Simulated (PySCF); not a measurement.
# Nitrosobenzene (C6H5NO): NMR shifts and spin-spin couplings at several levels of theory, part 3 of 3

PySCF 2.14.0. Atoms count from 0. The steps go on from the part before.

## Step 8: J couplings: B3LYP/6-31G*

Job settings and geometry (Å):

```
{"job": {"kind": "j", "xc": "B3LYP", "basis": "6-31G*"}, "charge": 0, "multiplicity": 1}
O     -2.316656    -2.247350     0.108552
N     -2.268450    -1.089390    -0.209224
C     -0.978788    -0.473917    -0.091245
C     -0.916603     0.872158    -0.454476
C      0.296833     1.549216    -0.368445
C      1.431739     0.872438     0.078766
C      1.362903    -0.478534     0.441134
C      0.156471    -1.158508     0.357772
H     -1.833150     1.357245    -0.798057
H      0.361338     2.602778    -0.648824
H      2.385434     1.401522     0.147256
H      2.260885    -0.994468     0.789209
H      0.053659    -2.211188     0.629109
```

Method: B3LYP/6-31G* indirect spin-spin coupling, non-relativistic, gas phase.

The program printed:

```text
coarse grid: 11768 points
cycle   1  E = -361.4817883148  dE =  1.408e+00  |g| = 7.439e-01  |ddm| = 4.043e+00
cycle   2  E = -361.0603719016  dE =  4.214e-01  |g| = 1.647e+00  |ddm| = 1.898e+00
cycle   3  E = -361.5882790807  dE = -5.279e-01  |g| = 1.843e-01  |ddm| = 1.475e+00
cycle   4  E = -361.5954616117  dE = -7.183e-03  |g| = 8.001e-02  |ddm| = 2.795e-01
cycle   5  E = -361.5969676038  dE = -1.506e-03  |g| = 2.482e-02  |ddm| = 1.143e-01
cycle   6  E = -361.5971196319  dE = -1.520e-04  |g| = 6.074e-03  |ddm| = 3.453e-02
cycle   7  E = -361.5971273529  dE = -7.721e-06  |g| = 2.838e-03  |ddm| = 8.838e-03
final grid: 116312 points
cycle   8  E = -361.5312744566  dE = -8.609e-06  |g| = 8.309e-03  |ddm| = 3.139e-02
cycle   9  E = -361.5312292220  dE =  4.523e-05  |g| = 1.617e-02  |ddm| = 2.426e-02
cycle  10  E = -361.5312917674  dE = -6.255e-05  |g| = 2.626e-03  |ddm| = 1.624e-02
cycle  11  E = -361.5312930837  dE = -1.316e-06  |g| = 6.263e-04  |ddm| = 2.407e-03
cycle  12  E = -361.5312931743  dE = -9.057e-08  |g| = 1.247e-04  |ddm| = 7.163e-04
cycle  13  E = -361.5312931780  dE = -3.663e-09  |g| = 5.857e-05  |ddm| = 1.931e-04
cycle  14  E = -361.5312931788  dE = -8.641e-10  |g| = 1.407e-05  |ddm| = 8.183e-05
converged SCF energy = -361.5312931788

Indirect spin-spin couplings (Hz)
  i      j    bonds     total        FC       PSO       DSO        SD
  0 O    1 N    1   -232.979   -17.418   -50.536     0.035  -165.060
  0 O    2 C    2      0.187    -1.001     1.167     0.022         -
  0 O    3 C    3     -2.073    -2.796     0.665     0.058         -
  0 O    4 C    4      1.275     0.977     0.255     0.044         -
  0 O    5 C    5     -1.881    -1.704    -0.213     0.035         -
  0 O    6 C    4      0.290     0.503    -0.244     0.031         -
  0 O    7 C    3     -8.203    -3.889    -4.301    -0.012         -
  0 O    8 H    4      2.280     0.795     1.276     0.209         -
  0 O   10 H    6      0.767     0.675    -0.059     0.151         -
  0 O   11 H    5     -0.407    -0.344    -0.174     0.111         -
  0 O   12 H    4     -1.498     0.371    -1.679    -0.190         -
  1 N    2 C    1      7.437     7.335     2.515    -0.126    -2.287
  1 N    3 C    2     -2.521    -5.718     0.568    -0.018     2.646
  1 N    4 C    3     -1.614    -1.887     0.073     0.022     0.178
  1 N    5 C    4      1.075     0.690     0.032     0.023     0.330
  1 N    6 C    3     -0.953    -0.323    -0.283     0.028    -0.375
  1 N    7 C    2     -9.911     0.615    -2.271     0.003    -8.258
  1 N    8 H    3     -1.375    -1.286     0.684    -0.115    -0.658
  1 N   10 H    5     -0.371    -0.372    -0.035     0.121    -0.085
  1 N   11 H    4      0.310     0.212    -0.130     0.129     0.100
  1 N   12 H    3     -1.838    -0.587    -0.464     0.031    -0.819
  2 C    3 C    1     93.842    99.282    -5.731     0.290         -
  2 C    4 C    2      0.150     0.186    -0.053     0.017         -
  2 C    5 C    3      6.172     5.903     0.242     0.027         -
  2 C    6 C    2      0.076     0.069    -0.013     0.020         -
  2 C    7 C    1     87.843    93.124    -5.580     0.300         -
  2 C    8 H    2     -3.050    -1.882    -1.022    -0.145         -
  2 C    9 H    3      6.063     6.329     0.150    -0.416         -
  2 C   10 H    4     -2.314    -2.151     0.200    -0.363         -
  2 C   11 H    3      5.595     5.835     0.173    -0.413         -
  2 C   12 H    2     -3.052    -1.888    -1.056    -0.108         -
  3 C    4 C    1     87.152    92.897    -5.975     0.230         -
  3 C    5 C    2     -1.489    -1.706     0.228    -0.011         -
  3 C    6 C    3      5.905     5.653     0.253    -0.000         -
  3 C    7 C    2      0.950     1.077    -0.121    -0.005         -
  3 C    8 H    1    162.705   161.960    -0.240     0.984         -
  3 C    9 H    2     -1.377    -0.162    -0.909    -0.306         -
  3 C   10 H    3      6.550     6.821     0.212    -0.482         -
  3 C   11 H    4     -2.197    -2.010     0.233    -0.421         -
  3 C   12 H    3      4.209     4.456     0.226    -0.474         -
  4 C    5 C    1     86.091    91.878    -6.006     0.219         -
  4 C    6 C    2     -0.936    -0.913    -0.005    -0.018         -
  4 C    7 C    3      6.288     6.004     0.284    -0.001         -
  4 C    8 H    2     -1.476    -0.294    -0.853    -0.329         -
  4 C    9 H    1    161.148   160.132     0.110     0.907         -
  4 C   10 H    2     -1.319    -0.117    -0.881    -0.322         -
  4 C   11 H    3      6.422     6.713     0.199    -0.490         -
  4 C   12 H    4     -1.995    -1.860     0.281    -0.416         -
  5 C    6 C    1     85.258    90.745    -5.708     0.221         -
  5 C    7 C    2     -1.495    -1.744     0.259    -0.010         -
  5 C    8 H    3      6.451     6.714     0.221    -0.485         -
  5 C    9 H    2     -0.981     0.245    -0.894    -0.332         -
  5 C   10 H    1    158.792   157.951    -0.047     0.887         -
  5 C   11 H    2     -0.591     0.578    -0.849    -0.320         -
  5 C   12 H    3      6.774     7.048     0.196    -0.471         -
  6 C    7 C    1     88.624    94.674    -6.282     0.233         -
  6 C    8 H    4     -1.798    -1.657     0.284    -0.424         -
  6 C    9 H    3      6.548     6.839     0.198    -0.489         -
  6 C   10 H    2     -1.022     0.134    -0.843    -0.313         -
  6 C   11 H    1    160.684   159.691     0.082     0.910         -
  6 C   12 H    2     -1.707    -0.489    -0.902    -0.317         -
  7 C    8 H    3      4.060     4.261     0.275    -0.476         -
  7 C    9 H    4     -2.323    -2.162     0.255    -0.417         -
  7 C   10 H    3      6.525     6.781     0.220    -0.476         -
  7 C   11 H    2     -1.434    -0.165    -0.972    -0.297         -
  7 C   12 H    1    165.122   164.382    -0.297     1.037         -
  8 H    9 H    3      7.300     7.711    -0.003    -0.408         -
  8 H   10 H    4      0.339     1.099     1.025    -1.786         -
  8 H   12 H    4      0.832     1.578     1.124    -1.870         -
  9 H   10 H    3      7.072     7.474    -0.022    -0.380         -
  9 H   11 H    4      0.328     1.087     1.031    -1.789         -
 10 H   11 H    3      6.828     7.208    -0.024    -0.355         -
 10 H   12 H    4      0.319     1.066     0.996    -1.743         -
 11 H   12 H    3      7.736     8.126    -0.051    -0.339         -
```

Run time: 16 s. Hardware: 1 thread, shared host.

It converged, yet the result is unsound: the reference is near a triplet instability, so Fermi-contact and spin-dipole terms are unreliable. Its HOMO lies at -5.83 eV, against -6.46 eV in step 3 (PBE0/pcSseg-0), a different level, so the two don't compare directly.

## Step 9: What came out

What follows sums up all 3 parts.

| quantity | value |
| --- | --- |
| point group | Cs |
| rotational constants (main isotopes) | 5.26, 1.65, 1.26 GHz |
| 13C shifts against TMS (PBE0/pcSseg-0, means over atoms taken as alike) | 169.0, 147.6, 140.1, 128.0 ppm |
| 1H shifts against TMS (PBE0/pcSseg-0, means over atoms taken as alike) | 8.37, 8.16, 8.10 ppm |
| 17O shifts against H2O (PBE0/pcSseg-0) | 2686.5 ppm |
| 15N shifts against NH3 (PBE0/pcSseg-0) | 1456.3 ppm |
| measured, and computed on the same scale | N1 δ 936.9, 1456.3; H8 δ 7.81, 8.37; H9 δ 7.55, 8.16; H10 δ 7.61, 8.10 ppm |
| property runs in this session | 6, of which 0 failed and 5 gave unsound results |

In words: Single values in the summary come from the first run of each kind that ended normally (PBE0/pcSseg-0), which need not be the best level. The optimisation took 8 steps and gained 0.071 eV; among the close pairs (by a distance rule), N1–C2 changed most, from 1.399 to 1.434 Å. At PBE0/pcSseg-0: The widest tensor belongs to O0: span 7099 ppm, with a paramagnetic part of -2745 ppm. The one measured 15N shift is missed by +519.4 ppm (computed less measured, unscaled). Against the measured 1H shifts the unscaled results are off by 0.55 ppm on average (signed mean +0.55, 3 signals). Vibration, temperature and solvent are missing from the calculation, and it holds one conformer, so part of the miss against the measured shifts is not the functional's.
